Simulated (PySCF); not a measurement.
# C4H9Br: NMR shieldings, spin-spin couplings, relativistic core levels, part 2 of 2

PySCF 2.14.0. Atoms count from 0. The steps go on from the part before.

## 7. Spin-spin couplings: PBE0/pcJ-1 Br:dyall-v2z, non-relativistic

Job settings and geometry (Å):

```
{"job": {"kind": "hj", "xc": "PBE0", "basis": {"default": "pcJ-1", "Br": "dyall-v2z"}, "rel": "nr", "atoms": [4]}, "charge": 0, "multiplicity": 1}
C     -0.780475     1.167632    -0.425930
C     -0.004221    -0.009687     0.136293
C      1.039030    -0.517269    -0.843711
C     -0.925154    -1.122533     0.604134
Br     0.975376     0.651649     1.743174
H     -1.343509     0.839208    -1.316041
H     -1.497193     1.561078     0.308895
H     -0.107491     1.983560    -0.725253
H      1.624685    -1.341193    -0.411979
H      0.532529    -0.890451    -1.749430
H      1.731354     0.282999    -1.141164
H     -1.501467    -1.501607    -0.257048
H     -1.636484    -0.762036     1.360538
H     -0.355180    -1.958757     1.032218
```

With the program's defaults for keys left out, this is: PBE0/pcJ-1 Br:dyall-v2z indirect spin-spin coupling, non-relativistic, Gaussian nuclei, gas phase.

Standard output:

```text
non-relativistic SCF
coarse grid: 50304 points
cycle   1  E = -2731.4791733365  dE = -2.120e+01  |g| = 2.225e+00  |ddm| = 2.817e+00
cycle   2  E = -2731.4897136741  dE = -1.054e-02  |g| = 8.910e-01  |ddm| = 5.649e-01
cycle   3  E = -2731.5244241591  dE = -3.471e-02  |g| = 3.972e-01  |ddm| = 4.014e-01
cycle   4  E = -2731.5387346713  dE = -1.431e-02  |g| = 4.018e-02  |ddm| = 1.947e-01
cycle   5  E = -2731.5391027313  dE = -3.681e-04  |g| = 8.921e-03  |ddm| = 5.304e-02
cycle   6  E = -2731.5391205891  dE = -1.786e-05  |g| = 4.497e-03  |ddm| = 1.364e-02
cycle   7  E = -2731.5391252469  dE = -4.658e-06  |g| = 2.836e-04  |ddm| = 3.934e-03
final grid: 106256 points
cycle   8  E = -2731.5391218261  dE = -1.045e-07  |g| = 3.157e-04  |ddm| = 2.041e-03
cycle   9  E = -2731.5391218156  dE =  1.050e-08  |g| = 4.012e-04  |ddm| = 6.014e-04
cycle  10  E = -2731.5391218396  dE = -2.400e-08  |g| = 5.160e-05  |ddm| = 3.503e-04
cycle  11  E = -2731.5391218402  dE = -6.403e-10  |g| = 1.003e-05  |ddm| = 5.585e-05
converged SCF energy = -2731.5391218402
two-component SCF
cycle   1  E = -2731.5391218402  dE = -2.732e+03  |FDS-SDF| = 1.003e-05
cycle   2  E = -2731.5391218402  dE =  2.592e-11  |FDS-SDF| = 1.256e-05
converged, E = -2731.5391218402

Indirect spin-spin couplings
  i        j     bonds      J/Hz   K/1e19 T2/J   anisotropy/Hz
  4  79Br   0  13C    2       10.08       13.27        26.2
  4  79Br   1  13C    1      -62.04      -81.68        99.8
  4  79Br   2  13C    2       10.09       13.28        26.0
  4  79Br   3  13C    2       10.11       13.31        26.1
  4  79Br   5   1H    3       22.90        7.58        51.0
  4  79Br   6   1H    3        3.90        1.29        10.1
  4  79Br   7   1H    3        3.68        1.22         9.8
  4  79Br   8   1H    3        3.75        1.24         9.9
  4  79Br   9   1H    3       22.92        7.59        51.1
  4  79Br  10   1H    3        3.82        1.27        10.0
  4  79Br  11   1H    3       22.93        7.59        51.0
  4  79Br  12   1H    3        4.14        1.37        10.5
  4  79Br  13   1H    3        3.47        1.15         9.4
```

It took 1.9 min on 1 thread of Arm Neoverse V1, shared host; peak memory 1.2 GiB.

## 8. NMR shieldings: PBE0/pcJ-1 Br:dyall-v2z, spin-free

The job, as its differences from that of step 7:

```diff
@@ -1,2 +1,2 @@
-{"job": {"kind": "hj", "xc": "PBE0", "basis": {"default": "pcJ-1", "Br": "dyall-v2z"}, "rel": "nr", "atoms": [4]}, "charge": 0, "multiplicity": 1}
+{"job": {"kind": "hnmr", "xc": "PBE0", "basis": {"default": "pcJ-1", "Br": "dyall-v2z"}, "rel": "sf"}, "charge": 0, "multiplicity": 1}
 C     -0.780475     1.167632    -0.425930
```

With the program's defaults for keys left out, this is: PBE0/pcJ-1 Br:dyall-v2z GIAO NMR shielding, spin-free X2C, Gaussian nuclei, gas phase.

Standard output:

```text
spin-free SCF
coarse grid: 50304 points
cycle   1  E = -2763.7068336585  dE =  1.160e-01  |g| = 4.255e-01  |ddm| = 2.749e+00
cycle   2  E = -2763.7075795672  dE = -7.459e-04  |g| = 4.023e-01  |ddm| = 6.517e-01
cycle   3  E = -2763.7446993054  dE = -3.712e-02  |g| = 6.293e-02  |ddm| = 3.074e-01
cycle   4  E = -2763.7450316664  dE = -3.324e-04  |g| = 3.550e-02  |ddm| = 6.264e-02
cycle   5  E = -2763.7452747666  dE = -2.431e-04  |g| = 9.110e-03  |ddm| = 3.807e-02
cycle   6  E = -2763.7452969265  dE = -2.216e-05  |g| = 7.519e-04  |ddm| = 1.121e-02
cycle   7  E = -2763.7452970204  dE = -9.394e-08  |g| = 4.153e-04  |ddm| = 1.261e-03
final grid: 106256 points
cycle   8  E = -2763.7454446690  dE = -1.639e-07  |g| = 7.125e-04  |ddm| = 2.067e-03
cycle   9  E = -2763.7454446637  dE =  5.223e-09  |g| = 5.373e-04  |ddm| = 7.656e-04
cycle  10  E = -2763.7454446931  dE = -2.938e-08  |g| = 1.462e-04  |ddm| = 4.511e-04
cycle  11  E = -2763.7454446954  dE = -2.232e-09  |g| = 6.025e-05  |ddm| = 1.384e-04
converged SCF energy = -2763.7454446954
check of the scalar solution
cycle   1  E = -2763.7454446953  dE = -2.764e+03  |FDS-SDF| = 6.025e-05
cycle   2  E = -2763.7454446948  dE =  5.798e-10  |FDS-SDF| = 8.396e-05
converged, E = -2763.7454446948

Field gradients (au) and densities at the nuclei (bohr^-3)
atom        Vxx        Vyy        Vzz        centre      nuclear mean
  0 C     -0.0285    -0.0538     0.0823        125.747        125.744
  1 C     -0.2255    -0.2256     0.4510        125.806        125.804
  2 C     -0.0286    -0.0538     0.0825        125.747        125.744
  3 C     -0.0284    -0.0541     0.0825        125.747        125.744
  4 Br    -3.7535    -3.7547     7.5083      40813.894      40754.141
  5 H     -0.1338    -0.1461     0.2799          0.471          0.471
  6 H     -0.1366    -0.1475     0.2841          0.473          0.473
  7 H     -0.1367    -0.1476     0.2843          0.473          0.473
  8 H     -0.1367    -0.1476     0.2843          0.473          0.473
  9 H     -0.1342    -0.1465     0.2807          0.472          0.472
 10 H     -0.1367    -0.1476     0.2843          0.473          0.473
 11 H     -0.1337    -0.1460     0.2797          0.471          0.471
 12 H     -0.1368    -0.1476     0.2844          0.473          0.473
 13 H     -0.1370    -0.1480     0.2849          0.473          0.473
without picture change
  4 Br                           7.7646                     66241.298

Core orbital energies (eV)
atom   shell        mean    spread
  4 Br 1s       -13364.145   0.000
  4 Br 2s        -1753.335   0.000
  4 Br 3s         -246.318   0.000
  4 Br 4s          -21.569   0.000
  4 Br 2p        -1545.091   0.097
  4 Br 3p         -179.938   0.328
  4 Br 3d          -70.026   0.362

Shielding tensors (ppm)
atom      isotropic    diamagn.    paramagn.     s11        s22        s33       span
  0 C       146.62      247.52     -100.91     124.18     135.16     180.51      56.32
  1 C       110.76      239.76     -128.99      85.22      85.43     161.65      76.43
  2 C       146.55      247.57     -101.03     124.80     134.39     180.44      55.64
  3 C       146.60      247.48     -100.88     124.41     134.89     180.50      56.09
  4 Br     1889.98     3138.16    -1248.18    1328.44    1343.68    2997.83    1669.39
  5 H        30.13       29.80        0.34      26.23      27.13      37.04      10.81
  6 H        29.47       29.69       -0.22      25.74      27.72      34.94       9.20
  7 H        29.48       29.60       -0.12      25.78      27.70      34.95       9.16
  8 H        29.49       29.71       -0.22      25.79      27.71      34.96       9.17
  9 H        30.13       29.84        0.29      26.24      27.13      37.01      10.77
 10 H        29.48       29.62       -0.14      25.78      27.71      34.96       9.19
 11 H        30.13       29.70        0.43      26.23      27.13      37.02      10.79
 12 H        29.47       29.61       -0.14      25.71      27.75      34.95       9.25
 13 H        29.49       29.61       -0.11      25.84      27.67      34.97       9.12
```

Run time: 68 s. Hardware: 1 thread of Arm Neoverse V1, shared host; peak memory 1.4 GiB.

## 9. NMR shieldings: PBE0/pcJ-1 Br:dyall-v2z, spin-free

The job, as its differences from that of step 8:

```diff
@@ -1,2 +1,2 @@
-{"job": {"kind": "hnmr", "xc": "PBE0", "basis": {"default": "pcJ-1", "Br": "dyall-v2z"}, "rel": "sf"}, "charge": 0, "multiplicity": 1}
+{"job": {"kind": "hnmr", "xc": "PBE0", "basis": {"default": "pcJ-1", "Br": "dyall-v2z"}, "rel": "sf", "two": true}, "charge": 0, "multiplicity": 1}
 C     -0.780475     1.167632    -0.425930
```

Method: PBE0/pcJ-1 Br:dyall-v2z GIAO NMR shielding, X2C without spin-orbit coupling but with the spin-dependent field terms, Gaussian nuclei, gas phase.

Standard output:

```text
spin-free SCF
coarse grid: 50304 points
cycle   1  E = -2763.7068336585  dE =  1.160e-01  |g| = 4.255e-01  |ddm| = 2.749e+00
cycle   2  E = -2763.7075795672  dE = -7.459e-04  |g| = 4.023e-01  |ddm| = 6.517e-01
cycle   3  E = -2763.7446993054  dE = -3.712e-02  |g| = 6.293e-02  |ddm| = 3.074e-01
cycle   4  E = -2763.7450316664  dE = -3.324e-04  |g| = 3.550e-02  |ddm| = 6.264e-02
cycle   5  E = -2763.7452747666  dE = -2.431e-04  |g| = 9.110e-03  |ddm| = 3.807e-02
cycle   6  E = -2763.7452969265  dE = -2.216e-05  |g| = 7.519e-04  |ddm| = 1.121e-02
cycle   7  E = -2763.7452970204  dE = -9.394e-08  |g| = 4.153e-04  |ddm| = 1.261e-03
final grid: 106256 points
cycle   8  E = -2763.7454446690  dE = -1.639e-07  |g| = 7.125e-04  |ddm| = 2.067e-03
cycle   9  E = -2763.7454446637  dE =  5.223e-09  |g| = 5.373e-04  |ddm| = 7.656e-04
cycle  10  E = -2763.7454446931  dE = -2.938e-08  |g| = 1.462e-04  |ddm| = 4.511e-04
cycle  11  E = -2763.7454446954  dE = -2.232e-09  |g| = 6.025e-05  |ddm| = 1.384e-04
converged SCF energy = -2763.7454446954
two-component SCF
cycle   1  E = -2763.7454446956  dE = -2.764e+03  |FDS-SDF| = 6.025e-05
cycle   2  E = -2763.7454446950  dE =  6.162e-10  |FDS-SDF| = 8.396e-05
converged, E = -2763.7454446950

Field gradients (au) and densities at the nuclei (bohr^-3)
atom        Vxx        Vyy        Vzz        centre      nuclear mean
  0 C     -0.0285    -0.0538     0.0823        125.747        125.744
  1 C     -0.2255    -0.2256     0.4510        125.806        125.804
  2 C     -0.0286    -0.0538     0.0825        125.747        125.744
  3 C     -0.0284    -0.0541     0.0825        125.747        125.744
  4 Br    -3.7535    -3.7547     7.5083      40813.894      40754.141
  5 H     -0.1338    -0.1461     0.2799          0.471          0.471
  6 H     -0.1366    -0.1475     0.2841          0.473          0.473
  7 H     -0.1367    -0.1476     0.2843          0.473          0.473
  8 H     -0.1367    -0.1476     0.2843          0.473          0.473
  9 H     -0.1342    -0.1465     0.2807          0.472          0.472
 10 H     -0.1367    -0.1476     0.2843          0.473          0.473
 11 H     -0.1337    -0.1460     0.2797          0.471          0.471
 12 H     -0.1368    -0.1476     0.2844          0.473          0.473
 13 H     -0.1370    -0.1480     0.2849          0.473          0.473
without picture change
  4 Br                           7.7646                     66241.298

Core orbital energies (eV)
atom   shell        mean    spread
  4 Br 1s       -13364.145   0.000
  4 Br 2s        -1753.335   0.000
  4 Br 3s         -246.318   0.000
  4 Br 4s          -21.569   0.000
  4 Br 2p1/2     -1545.156   0.000
  4 Br 2p3/2     -1545.059   0.000
  4 Br 3p1/2      -180.156   0.000
  4 Br 3p3/2      -179.828   0.000
  4 Br 3d3/2       -70.162   0.094
  4 Br 3d5/2       -69.936   0.268

Shielding tensors (ppm)
atom      isotropic    diamagn.    paramagn.     s11        s22        s33       span
  0 C       147.74      246.64      -98.90     125.28     136.26     181.67      56.39
  1 C       111.84      238.85     -127.01      86.31      86.52     162.68      76.37
  2 C       147.67      246.69      -99.02     125.90     135.49     181.61      55.71
  3 C       147.72      246.59      -98.87     125.51     136.00     181.67      56.16
  4 Br     2153.06     2985.49     -832.43    1591.64    1606.88    3260.65    1669.01
  5 H        30.13       29.79        0.33      26.22      27.12      37.04      10.82
  6 H        29.46       29.68       -0.23      25.73      27.71      34.94       9.21
  7 H        29.47       29.59       -0.12      25.77      27.69      34.95       9.17
  8 H        29.48       29.70       -0.22      25.78      27.70      34.96       9.18
  9 H        30.12       29.83        0.29      26.23      27.12      37.01      10.78
 10 H        29.47       29.62       -0.15      25.77      27.69      34.96       9.20
 11 H        30.12       29.69        0.43      26.22      27.12      37.02      10.80
 12 H        29.46       29.61       -0.15      25.70      27.74      34.95       9.26
 13 H        29.48       29.60       -0.12      25.83      27.66      34.96       9.13
```

Wall time 2.8 min (1 thread of Arm Neoverse V1, shared host); peak memory 1.6 GiB.

## 10. Spin-spin couplings: PBE0/pcJ-1 Br:dyall-v2z, spin-free

The job, as its differences from that of step 9:

```diff
@@ -1,2 +1,2 @@
-{"job": {"kind": "hnmr", "xc": "PBE0", "basis": {"default": "pcJ-1", "Br": "dyall-v2z"}, "rel": "sf", "two": true}, "charge": 0, "multiplicity": 1}
+{"job": {"kind": "hj", "xc": "PBE0", "basis": {"default": "pcJ-1", "Br": "dyall-v2z"}, "rel": "sf", "atoms": [4]}, "charge": 0, "multiplicity": 1}
 C     -0.780475     1.167632    -0.425930
```

Level: PBE0/pcJ-1 Br:dyall-v2z indirect spin-spin coupling, X2C without spin-orbit coupling, Gaussian nuclei, gas phase.

Standard output:

```text
spin-free SCF
coarse grid: 50304 points
cycle   1  E = -2763.7068336585  dE =  1.160e-01  |g| = 4.255e-01  |ddm| = 2.749e+00
cycle   2  E = -2763.7075795672  dE = -7.459e-04  |g| = 4.023e-01  |ddm| = 6.517e-01
cycle   3  E = -2763.7446993054  dE = -3.712e-02  |g| = 6.293e-02  |ddm| = 3.074e-01
cycle   4  E = -2763.7450316664  dE = -3.324e-04  |g| = 3.550e-02  |ddm| = 6.264e-02
cycle   5  E = -2763.7452747666  dE = -2.431e-04  |g| = 9.110e-03  |ddm| = 3.807e-02
cycle   6  E = -2763.7452969265  dE = -2.216e-05  |g| = 7.519e-04  |ddm| = 1.121e-02
cycle   7  E = -2763.7452970204  dE = -9.394e-08  |g| = 4.153e-04  |ddm| = 1.261e-03
final grid: 106256 points
cycle   8  E = -2763.7454446690  dE = -1.639e-07  |g| = 7.125e-04  |ddm| = 2.067e-03
cycle   9  E = -2763.7454446637  dE =  5.223e-09  |g| = 5.373e-04  |ddm| = 7.656e-04
cycle  10  E = -2763.7454446931  dE = -2.938e-08  |g| = 1.462e-04  |ddm| = 4.511e-04
cycle  11  E = -2763.7454446954  dE = -2.232e-09  |g| = 6.025e-05  |ddm| = 1.384e-04
converged SCF energy = -2763.7454446954
two-component SCF
cycle   1  E = -2763.7454446956  dE = -2.764e+03  |FDS-SDF| = 6.025e-05
cycle   2  E = -2763.7454446950  dE =  6.162e-10  |FDS-SDF| = 8.396e-05
converged, E = -2763.7454446950

Indirect spin-spin couplings
  i        j     bonds      J/Hz   K/1e19 T2/J   anisotropy/Hz
  4  79Br   0  13C    2       10.51       13.84        27.9
  4  79Br   1  13C    1      -74.32      -97.85       100.6
  4  79Br   2  13C    2       10.53       13.86        27.7
  4  79Br   3  13C    2       10.54       13.88        27.9
  4  79Br   5   1H    3       22.32        7.39        55.0
  4  79Br   6   1H    3        3.72        1.23        11.4
  4  79Br   7   1H    3        3.50        1.16        11.1
  4  79Br   8   1H    3        3.56        1.18        11.2
  4  79Br   9   1H    3       22.34        7.40        55.0
  4  79Br  10   1H    3        3.64        1.21        11.3
  4  79Br  11   1H    3       22.35        7.40        55.0
  4  79Br  12   1H    3        3.96        1.31        11.8
  4  79Br  13   1H    3        3.28        1.09        10.7
```

Wall time 2.4 min (1 thread of Arm Neoverse V1, shared host); peak memory 1.3 GiB.

## 11. Shieldings side by side

```
                                                                       run     Br4     C1     C0     C3     C2    H5   H11     time
                               step 3, PBE0/pcJ-1 Br:dyall-v2z, spin–orbit  2216.8  124.1  147.2  147.1  147.1  30.0  30.0  3.6 min
                         step 6, PBE0/pcJ-1 Br:dyall-v2z, non-relativistic  1912.4  112.2  146.6  146.6  146.5  30.1  30.1     65 s
                                step 8, PBE0/pcJ-1 Br:dyall-v2z, spin-free  1890.0  110.8  146.6  146.6  146.5  30.1  30.1     68 s
step 9, PBE0/pcJ-1 Br:dyall-v2z, spin-free with spin-dependent field terms  2153.1  111.8  147.7  147.7  147.7  30.1  30.1  2.8 min
```

## 12. Summary of results

This closing draws on all 2 parts.

```
                                                                               quantity                                                   value
                                                                            point group                                                     C3v
                                                   rotational constants (main isotopes)                                    4.55, 2.04, 2.04 GHz
          energy from spin-orbit coupling (step 3, PBE0/pcJ-1 Br:dyall-v2z, spin–orbit)                                              -0.0780 Eh
                               shieldings (step 3, PBE0/pcJ-1 Br:dyall-v2z, spin–orbit)  C0 147.2, C1 124.1, C2 147.1, C3 147.1, Br4 2216.8 ppm
          energy from spin-orbit coupling (step 4, PBE0/pcJ-1 Br:dyall-v2z, spin–orbit)                                              -0.0780 Eh
                 largest reduced coupling (step 4, PBE0/pcJ-1 Br:dyall-v2z, spin–orbit)                 Br4–C1: J = -64.1 Hz, K = -84·10¹⁹ T²/J
                 Br4 3d5/2 binding energy (step 5, PBE0/pcJ-1 Br:dyall-v2z, spin–orbit)                                  75.1 eV, 3d3/2 76.2 eV
          energy from spin-orbit coupling (step 5, PBE0/pcJ-1 Br:dyall-v2z, spin–orbit)                                              -0.0780 Eh
                         shieldings (step 6, PBE0/pcJ-1 Br:dyall-v2z, non-relativistic)  C0 146.6, C1 112.2, C2 146.5, C3 146.6, Br4 1912.4 ppm
           largest reduced coupling (step 7, PBE0/pcJ-1 Br:dyall-v2z, non-relativistic)                 Br4–C1: J = -62.0 Hz, K = -82·10¹⁹ T²/J
                                shieldings (step 8, PBE0/pcJ-1 Br:dyall-v2z, spin-free)  C0 146.6, C1 110.8, C2 146.5, C3 146.6, Br4 1890.0 ppm
shieldings (step 9, PBE0/pcJ-1 Br:dyall-v2z, spin-free with spin-dependent field terms)  C0 147.7, C1 111.8, C2 147.7, C3 147.7, Br4 2153.1 ppm
                 largest reduced coupling (step 10, PBE0/pcJ-1 Br:dyall-v2z, spin-free)                 Br4–C1: J = -74.3 Hz, K = -98·10¹⁹ T²/J
```

What this shows: Relaxing lowered the energy by 0.112 eV in 4 steps; the close pair that moved most is C2–H9, from 1.066 to 1.103 Å. In step 3, Br4 has the widest tensor, 1488 ppm. Br4 moves most between the runs, by 327 ppm; the labels say what changes from run to run.
